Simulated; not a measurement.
# NaAuS2 (NaFeO2 type): one cell under locks on the spin (series 2), part 4 of 4

Aim: hold or release the moments of NaAuS2 (NaFeO2 type) in several ways at one fixed cell, and compare the energies. Cell and atoms stay fixed. This structure was made by substitution into a known type, so it needn't be the compound's stable form.

DFT LDA+U (U_eff = 6 eV on Au d, around-mean-field double counting), plane waves, PAW, no spin–orbit coupling unless a run says so. The steps go on from the part before.

### Step 5. No spin polarisation

The input, input.yaml:

```yaml
crystal:
  lattice:
    - [1.9495875, 1.12559487, 7.07774657]
    - [-1.9495875, -1.12559486, 14.15549314]
    - [0.0, -4.50237946, 14.15549314]
  atoms:
    - { symbol: Na, position: [0.5, 0.5, 0.0] }
    - { symbol: Au, position: [0.0, 0.0, 0.0] }
    - { symbol: S, position: [0.2667, 0.2667, 0.0] }
    - { symbol: S, position: [0.7333, 0.7333, 0.0] }
    - { symbol: Na, position: [0.5, 0.5, 0.5] }
    - { symbol: Au, position: [0.0, 0.0, 0.5] }
    - { symbol: S, position: [0.2667, 0.2667, 0.5] }
    - { symbol: S, position: [0.7333, 0.7333, 0.5] }
basis:
  ecutwfc: 420
  ecutrho_ratio: 4
kpoints:
  mp_grid: { grid: [6, 6, 6] }
hamiltonian:
  xc: lda
  hubbard:
    sites: [{ site: 1, l: d, u_eff: 6.0 }, { site: 5, l: d, u_eff: 6.0 }]
    double_counting: amf
scf:
  occupations: { method: gaussian, width: 0.05 }
  lower_state_search: "off"
  max_iter: 150
output:
  forces: true
  stress: true
  eigenvalues: true
  populations: true
  hubbard: { sites: [{ site: 1, l: d }, { site: 5, l: d }] }
```

Command:

```
$ dft run input.yaml --threads 4 --pin off --max-ram 6144MiB --backend cpu --events-out ev --progress --plain --runs-dir out
```

Log:

```text
Warning: RAYON_NUM_THREADS=4 ignored (pool sized by the plan → 4); use --threads N
basis.fft_grid_basis auto: the FFT boxes are laid along the combinations [[1, 0, 0], [0, 1, -1], [-2, 1, 0]] of the cell's own vectors, 7.427, 3.899 and 6.754 Å long. The dense box has 50×27×48 points. Along the cell's own vectors, as sized, it would have 50×96×100, 7.41 times as many. Of the 8 symmetry operations that the crystal satisfies within crystal.symmetry.tolerance (time reversal apart; of a slab, those that keep its plane) the dense box along the cell's own vectors carries 4, and the one as laid loses 2 of those. basis.fft_grid_basis: typed keeps the cell's own vectors: state it where this run's energies or levels are differenced outside the engine with another run's, or held beside a run that keeps those vectors.
Na: projections on atomic orbitals take those of the free atom [He] 2s2 2p6 3s1, of charge +0.00 (hamiltonian.pseudopotentials.projection_atoms); the dataset's partial waves leave at most 1.8e-8 of an orbital's norm unspanned inside its sphere
Au: projections on atomic orbitals take those of the free atom [Kr 4d10 4f14] 5s2 5p6 5d10 6s1, of charge +0.00 (hamiltonian.pseudopotentials.projection_atoms); the dataset's partial waves leave at most 9.9e-5 of an orbital's norm unspanned inside its sphere
S: projections on atomic orbitals take those of the free atom [Ne] 3s2 3p4, of charge +0.00 (hamiltonian.pseudopotentials.projection_atoms); the dataset's partial waves leave at most 1.6e-7 of an orbital's norm unspanned inside its sphere
Engine: dft, aarch64-unknown-linux-gnu
Pseudopotentials: kind: paw
Pseudopotential: Na, paw, valence charge 9, recommended cutoff 420 eV (normal), Na.paw
Pseudopotential: Au, paw, valence charge 19, recommended cutoff 420 eV (normal), Au.paw
Pseudopotential: S, paw, valence charge 6, recommended cutoff 420 eV (normal), S.paw
Functional definition: SPW92
  exchange = slater_x
  correlation = pw_c
Crystal: 8 atoms, lattice volume = 186.381 Å³
Basis set: ecut = 420 eV, 3635 PW (Γ), FFT grids on a1, a2−a3, −2a1+a2
Bands: 48, of which v1, the nominal top of the filled ones, is band 40 counted from 1 (39 counted from 0)
Symmetry: 8 space group operations
Space group: R-3m (ITA 166), of the structure as read, at distance tolerance 5.7e-5 Å
k-points: 80 of 216
Non-local potential: Na, projectors of the file, l = 0: 3, l = 1: 2, l = 2: 1
Non-local potential: Au, projectors of the file, l = 0: 3, l = 1: 2, l = 2: 2, l = 3: 1
Non-local potential: S, projectors of the file, l = 0: 2, l = 1: 2, l = 2: 2
PAW form: soft (Blöchl's): semilocal exchange-correlation on the pseudo side does not see the compensation charge
PAW frozen core: Na, regenerated for the run's functional, and the local potential with it (the file was generated under x = pbe(κ = 0.804, μ = 0.2195149727645171), c = pbe(β = 0.06672455060314922))
PAW frozen core: Au, regenerated for the run's functional, and the local potential with it (the file was generated under x = pbe(κ = 0.804, μ = 0.2195149727645171), c = pbe(β = 0.06672455060314922))
PAW frozen core: S, regenerated for the run's functional, and the local potential with it (the file was generated under x = pbe(κ = 0.804, μ = 0.2195149727645171), c = pbe(β = 0.06672455060314922))
PAW one-centre angular grid: Na, 110 points (default); XC on 64 Gauss nodes
PAW one-centre angular grid: Au, 590 points (default); XC on 64 Gauss nodes
PAW one-centre angular grid: S, 110 points (default); XC on 64 Gauss nodes
Initial density: superposition of atomic densities (chi_scale 0.1, normalization cell, long waves of neutral atoms under a Hubbard term (reshape's long-wave potential 0.26 eV rms, cloud 3.02 Å wide))
Initial wavefunctions: pseudopotential atomic-orbital guess
Functional: x = slater, c = lda
SCF iter   1: F=—  HF=-32155.470885 eV  |F-HF|=—  |Δ(HF+E_count)|=         —  Δρ=1.30e-1  dr2=8.73e1  ethr=3.10e-3  ⟨swp⟩=7.2  Hψ=13915  notcnv=0
preconditioner: auto → Kerker (q_TF=auto, 2.370 Å⁻¹)  [metal: Δε(μ)=0.006 eV  Ē_g=6.784 eV  σ=0.050 eV  W_gap=0.06  n_scr=38 (ndim 8)  ℏωp=18.8 eV  f_vac=0.000  D(μ)=7.87/eV (n_scr^D=64)]
SCF iter   2: F=—  HF=-32144.859888 eV  |F-HF|=—  |Δ(HF+E_count)|=    1.06e1  Δρ=3.67e-2  dr2=7.98e0  ethr=3.10e-3  ⟨swp⟩=3.3  Hψ=9605  notcnv=0  defer=197
SCF iter   3: F=—  HF=-32143.757200 eV  |F-HF|=—  |Δ(HF+E_count)|=    1.10e0  Δρ=1.96e-2  dr2=4.11e0  ethr=3.10e-3  ⟨swp⟩=3.4  Hψ=8102  notcnv=0  defer=198
SCF iter   4: F=—  HF=-32142.734470 eV  |F-HF|=—  |Δ(HF+E_count)|=    1.02e0  Δρ=6.30e-3  dr2=4.42e-1  ethr=3.10e-3  ⟨swp⟩=3.6  Hψ=5242  notcnv=0  defer=198
SCF iter   5: F=—  HF=-32142.606930 eV  |F-HF|=—  |Δ(HF+E_count)|=   1.28e-1  Δρ=3.77e-3  dr2=4.41e-2  ethr=5.53e-4  ⟨swp⟩=3.3  Hψ=5924  notcnv=0  defer=208
SCF iter   6: F=—  HF=-32142.600284 eV  |F-HF|=—  |Δ(HF+E_count)|=   6.65e-3  Δρ=1.44e-3  dr2=4.75e-3  ethr=5.52e-5  ⟨swp⟩=2.0  Hψ=6247  notcnv=0  defer=208
SCF iter   7: F=—  HF=-32142.600244 eV  |F-HF|=—  |Δ(HF+E_count)|=   4.02e-5  Δρ=3.23e-4  dr2=5.61e-4  ethr=5.94e-6  ⟨swp⟩=2.3  Hψ=6433  notcnv=0  defer=208
SCF iter   8: F=—  HF=-32142.600235 eV  |F-HF|=—  |Δ(HF+E_count)|=   8.96e-6  Δρ=1.21e-4  dr2=5.50e-5  ethr=7.02e-7  ⟨swp⟩=2.0  Hψ=4287  notcnv=0  defer=208
SCF iter   9: F=—  HF=-32142.600235 eV  |F-HF|=—  |Δ(HF+E_count)|=   1.96e-7  Δρ=4.65e-5  dr2=6.11e-6  ethr=6.88e-8  ⟨swp⟩=2.9  Hψ=5629  notcnv=0  defer=208
SCF iter  10: F=—  HF=-32142.600235 eV  |F-HF|=—  |Δ(HF+E_count)|=   9.00e-8  Δρ=8.56e-6  dr2=1.91e-7  ethr=7.64e-9  ⟨swp⟩=2.7  Hψ=6847  notcnv=0  defer=208
SCF iter  11: F=-32142.600235 eV  HF=-32142.600235 eV  |F-HF|=5.71e-9  |Δ(HF+E_count)|=   2.16e-8  Δρ=2.56e-6  dr2=2.08e-8  ethr=1.25e-10  ⟨swp⟩=12.7  Hψ=18110  notcnv=0
SCF 1 converged in 11 iterations: F = -32142.600235 eV  dr2 = 2.08e-8
SCF converged after 11 iterations
Free energy (F): -32142.600235 eV
Harris-Foulkes:  -32142.600235 eV  (|F-HF|=5.71e-9)
Internal energy: -32142.584984 eV  (E = F + TS)
E sigma→0 (E₀):  -32142.592609 eV
Entropy (-TS):   -0.015251 eV (-1.906 meV/atom)
Fermi energy:    6.083564 eV
--- Per-component energies (eV) ---
  E_band       = -1342.131510
  E_kinetic    = 1857.623485
  E_local      = -9800.401277  (includes V_loc(G=0)·N_el)
  E_nonlocal   = 513.635147
  E_hartree    = 3954.461999
  E_xc         = -904.731162
  E_vxc        = -987.240790  (∫ρ·V_xc dr)
  E_hubbard    = -0.254415  (on-site DFT+U / exact-exchange correction)
  E_vhub       = -0.508824  (the Hubbard potential's part of the band-sum identity)
  E_paw        = -21609.143014  (= ΣΔE_a)
  E_vpaw       = -834.170782  (= ΣTr[D̂ρ^β])
  E_aug_tail   = 0.002484  (compensation charges beyond the density's cutoff)
  E_ewald      = -6155.718235
  E_core_change = 1.940006  (= ΣΔE_core)
  E_smearing   = -0.015251  (= −TS)
  E_closure    = -0.000000  (closes the sum)
  Σ components = -32142.600235   (vs F -32142.600235, Δ=0.00e0)
DFT+U double counting: amf (around mean field; hamiltonian.hubbard.double_counting)
--- Forces (eV/Å), atoms counted from 1 ---
  atom   1  Na     0.00000000     0.00000000    -0.00000000
  atom   2  Au     0.00000000     0.00000000     0.00000000
  atom   3  S      0.08167065     0.04715257     0.92088947
  atom   4  S     -0.08167065    -0.04715257    -0.92088947
  atom   5  Na     0.00000000    -0.00000000    -0.00000000
  atom   6  Au     0.00000000     0.00000000    -0.00000000
  atom   7  S      0.08167065     0.04715257     0.92088947
  atom   8  S     -0.08167065    -0.04715257    -0.92088947
  max |Σ_I F_I| component: 1.11e-16 eV/Å
--- Stress (GPa, compression-positive) ---
      -10.229216      -0.351556      -0.388381
       -0.351556      -9.823274      -0.224232
       -0.388381      -0.224232     -10.612440
  P = ⅓ Tr σ = -10.2216 GPa (-102.216 kbar)
--- Band table (eV; the first three rows and the last of 80) ---
  k-point 0: bands = ["-99.7092", "-99.7091", "-51.0279", "-51.0256", "-50.9816", "-50.9808", "-50.9625", "-50.9623", "-45.1414", "-45.1407", "-17.6629", "-17.6483", "-17.6444", "-17.6439", "-17.6279", "-17.6243", "-6.9495", "-5.9399", "-5.9019", "-5.8877", "0.2185", "0.4938", "1.1121", "1.1515", "1.3813", "1.4989", "1.9918", "2.0267", "2.1963", "2.2641", "2.4265", "2.6864", "2.9228", "3.8653", "3.8925", "4.7425", "4.9970", "5.0165", "6.3818", "6.5599", "6.6824", "6.6843", "7.3363", "8.0768", "9.8110", "10.2030", "11.6634", "11.6710"]
  k-point 1: bands = ["-99.7091", "-99.7091", "-51.0277", "-51.0257", "-50.9820", "-50.9813", "-50.9625", "-50.9622", "-45.1413", "-45.1406", "-17.6613", "-17.6512", "-17.6474", "-17.6453", "-17.6272", "-17.6241", "-6.7999", "-5.8914", "-5.8862", "-5.8724", "0.4512", "0.6743", "1.0726", "1.2672", "1.2717", "1.5166", "1.9171", "1.9237", "1.9657", "2.1881", "2.3466", "2.7484", "2.7605", "3.8119", "3.9393", "4.3647", "4.8514", "4.8772", "6.0557", "6.1154", "6.2543", "6.4592", "8.2698", "8.6785", "10.4392", "10.9682", "11.0091", "11.6740"]
  k-point 2: bands = ["-99.7091", "-99.7091", "-51.0272", "-51.0260", "-50.9829", "-50.9825", "-50.9623", "-50.9622", "-45.1410", "-45.1406", "-17.6573", "-17.6568", "-17.6546", "-17.6480", "-17.6256", "-17.6239", "-6.4206", "-5.8541", "-5.8487", "-5.8444", "1.0014", "1.0519", "1.0811", "1.1182", "1.1245", "1.3390", "1.6985", "1.8447", "1.9504", "1.9890", "2.1475", "2.4385", "3.3154", "3.6592", "3.7115", "3.7851", "4.0665", "4.7110", "5.8326", "5.8544", "5.9646", "6.1417", "9.3505", "9.5829", "10.0522", "11.2432", "11.4488", "11.9624"]
  k-point 79: bands = ["-99.7091", "-99.7091", "-51.0267", "-51.0267", "-50.9812", "-50.9812", "-50.9624", "-50.9624", "-45.1410", "-45.1410", "-17.6536", "-17.6536", "-17.6461", "-17.6461", "-17.6261", "-17.6261", "-6.5087", "-6.5087", "-5.8831", "-5.8831", "0.8390", "0.8390", "1.2610", "1.2610", "1.3864", "1.3864", "1.5893", "1.5893", "1.8628", "1.8628", "2.5328", "2.5328", "4.1145", "4.1145", "4.5825", "4.5825", "4.6262", "4.6262", "5.2383", "5.2383", "6.5009", "6.5009", "9.3050", "9.3050", "10.6652", "10.6652", "11.4175", "11.4175"]
Occupation matrices written to <dir>
--- Löwdin populations: 8 sites ---
  site symbol       q [e]
     0     Na      8.4089
     1     Au     18.2242
     2      S      6.5756
     3      S      6.5756
     4     Na      8.4089
     5     Au     18.2242
     6      S      6.5756
     7      S      6.5756
  spilling = 0.005393 (of n_electrons = 80.000000)
--- Occupation matrices: 2 shells (run DFT+U table (all-electron-ortho-atomic); ε = 1.93e-3) ---
  Au1 d_5D: site group D3d (-3m); on the run's cell C2h (2/m)
  Au1 d_5D -      Tr n = 4.7036  λ = 0.851 0.872 0.993 0.993 0.994  [xz 0.48 (Eg 1.00) Eg(1.00)/Ag(1.00) | yz 0.48 (Eg 1.00) Eg(1.00)/Bg(1.00) | 3× z2 0.33 (T2g 1.00) Eg(0.67)/Ag(0.67)]
  Au5 d_5D: site group D3d (-3m); on the run's cell C2h (2/m)
  Au5 d_5D -      Tr n = 4.7036  λ = 0.851 0.872 0.993 0.993 0.994  [xz 0.48 (Eg 1.00) Eg(1.00)/Ag(1.00) | yz 0.48 (Eg 1.00) Eg(1.00)/Bg(1.00) | 3× z2 0.33 (T2g 1.00) Eg(0.67)/Ag(0.67)]
  Tr n, λ and their labels are of the run-group-symmetrised matrices; stabiliser: 16 of 16 elements of G0×{1,Θ} (closed), max defect 3.6e-15 at τ = 4.1e-4
```

Run time: 33 s. Hardware: 4 threads of Arm Neoverse N1, shared host; peak memory 1.2 GiB.

End state: no gap, pressure -10.2 GPa, no moment over 0.05 μB in any sphere, largest force component 0.92 eV/Å, 8 symmetry operations imposed.

How the shells are filled (orbitals counted by the eigenvalues of the occupation matrices):

```csv
shell,channel,electrons,over 0.8,0.2 to 0.8,under 0.2
Au 5d (atom 2),each spin,4.70,5,0,0
```

### Step 6. All runs side by side

This closing draws on all 4 parts.

Energies count from the lowest free state and have the smearing extrapolated to zero.

| start | energy (meV/atom) | gap (eV) | pressure (GPa) | largest moment (μB) | SCF cycles | time |
| --- | --- | --- | --- | --- | --- | --- |
| antiferromagnetic start, free | 0.0 | metal | -10.0 | 0.15 | 29 | 1.9 min |
| antiferromagnetic site moments held at first, then free (earlier series) | 0.0 | metal | -10.0 | 0.15 | 33 | 3.6 min |
| no spin polarisation | 3.7 | metal | -10.2 | 0.00 | 11 | 33 s |
| total moment locked at zero, no site moments, 0.00 μB per cell [held] | 3.7 | metal | -10.2 | 0.00 | 12 | 36 s |
| total moment locked, 2.00 μB per cell [held] | 5.7 | metal | -9.9 | 0.35 | 15 | 82 s |

The 2 free runs end within about 1 meV/atom of each other. Without spin polarisation the energy is 4 meV/atom higher. The cheapest of the held states, «total moment locked at zero, no site moments, 0.00 μB per cell», lies +4 meV/atom from the lowest free state; part of that can come from another filling of the orbitals. Around-mean-field double counting penalises high spin, so low-spin or metallic winners can come from that choice. The lowest state found need not be the ground state, and the geometry wasn't relaxed for any of them. Spin–orbit coupling is left out.
